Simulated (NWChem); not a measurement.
Species: C$_{2}$H$_{2}$BrF; SMILES F/C=C\Br

```xyz
6

F     -0.7946     2.0564     0.0000
C      0.4910     1.7576     0.0000
C      0.9598     0.5128     0.0000
Br    -0.1412    -0.9946     0.0000
H      1.1486     2.6324     0.0000
H      2.0333     0.3231     0.0000
```
Atoms are numbered in this order, from 1.

Results from NWChem. Geometry optimised at PBE0/def2-SVP; all other runs use it. This build's default masses of Se (78.918 u) and Br (79.917 u) are each other's, which moves their modes by up to 0.6 %.

```tsv
quantity	level	value
vertical ionisation energy, ΔSCF (eV)	PBE/def2-SVP	…
vertical, lowest state with f > 0.02, singlet (eV)	PBE/def2-SVPD, TDA	6.34
isotropic polarisability (bohr³), static	PBE/def2-SVPD	…
solvation free energy (kcal/mol) in n-hexane	PBE0/def2-SVP, SMD	…
dipole (D)	PBE0/def2-SVP	1.97
highest harmonic frequency (cm⁻¹)	PBE0/def2-SVP	3267
```

Problem. What belongs in the gaps?

Solution. 
- vertical ionisation energy, ΔSCF (eV), value: 9.32
- isotropic polarisability (bohr³), static, value: 49.5
- solvation free energy (kcal/mol) in n-hexane, value: -2.9
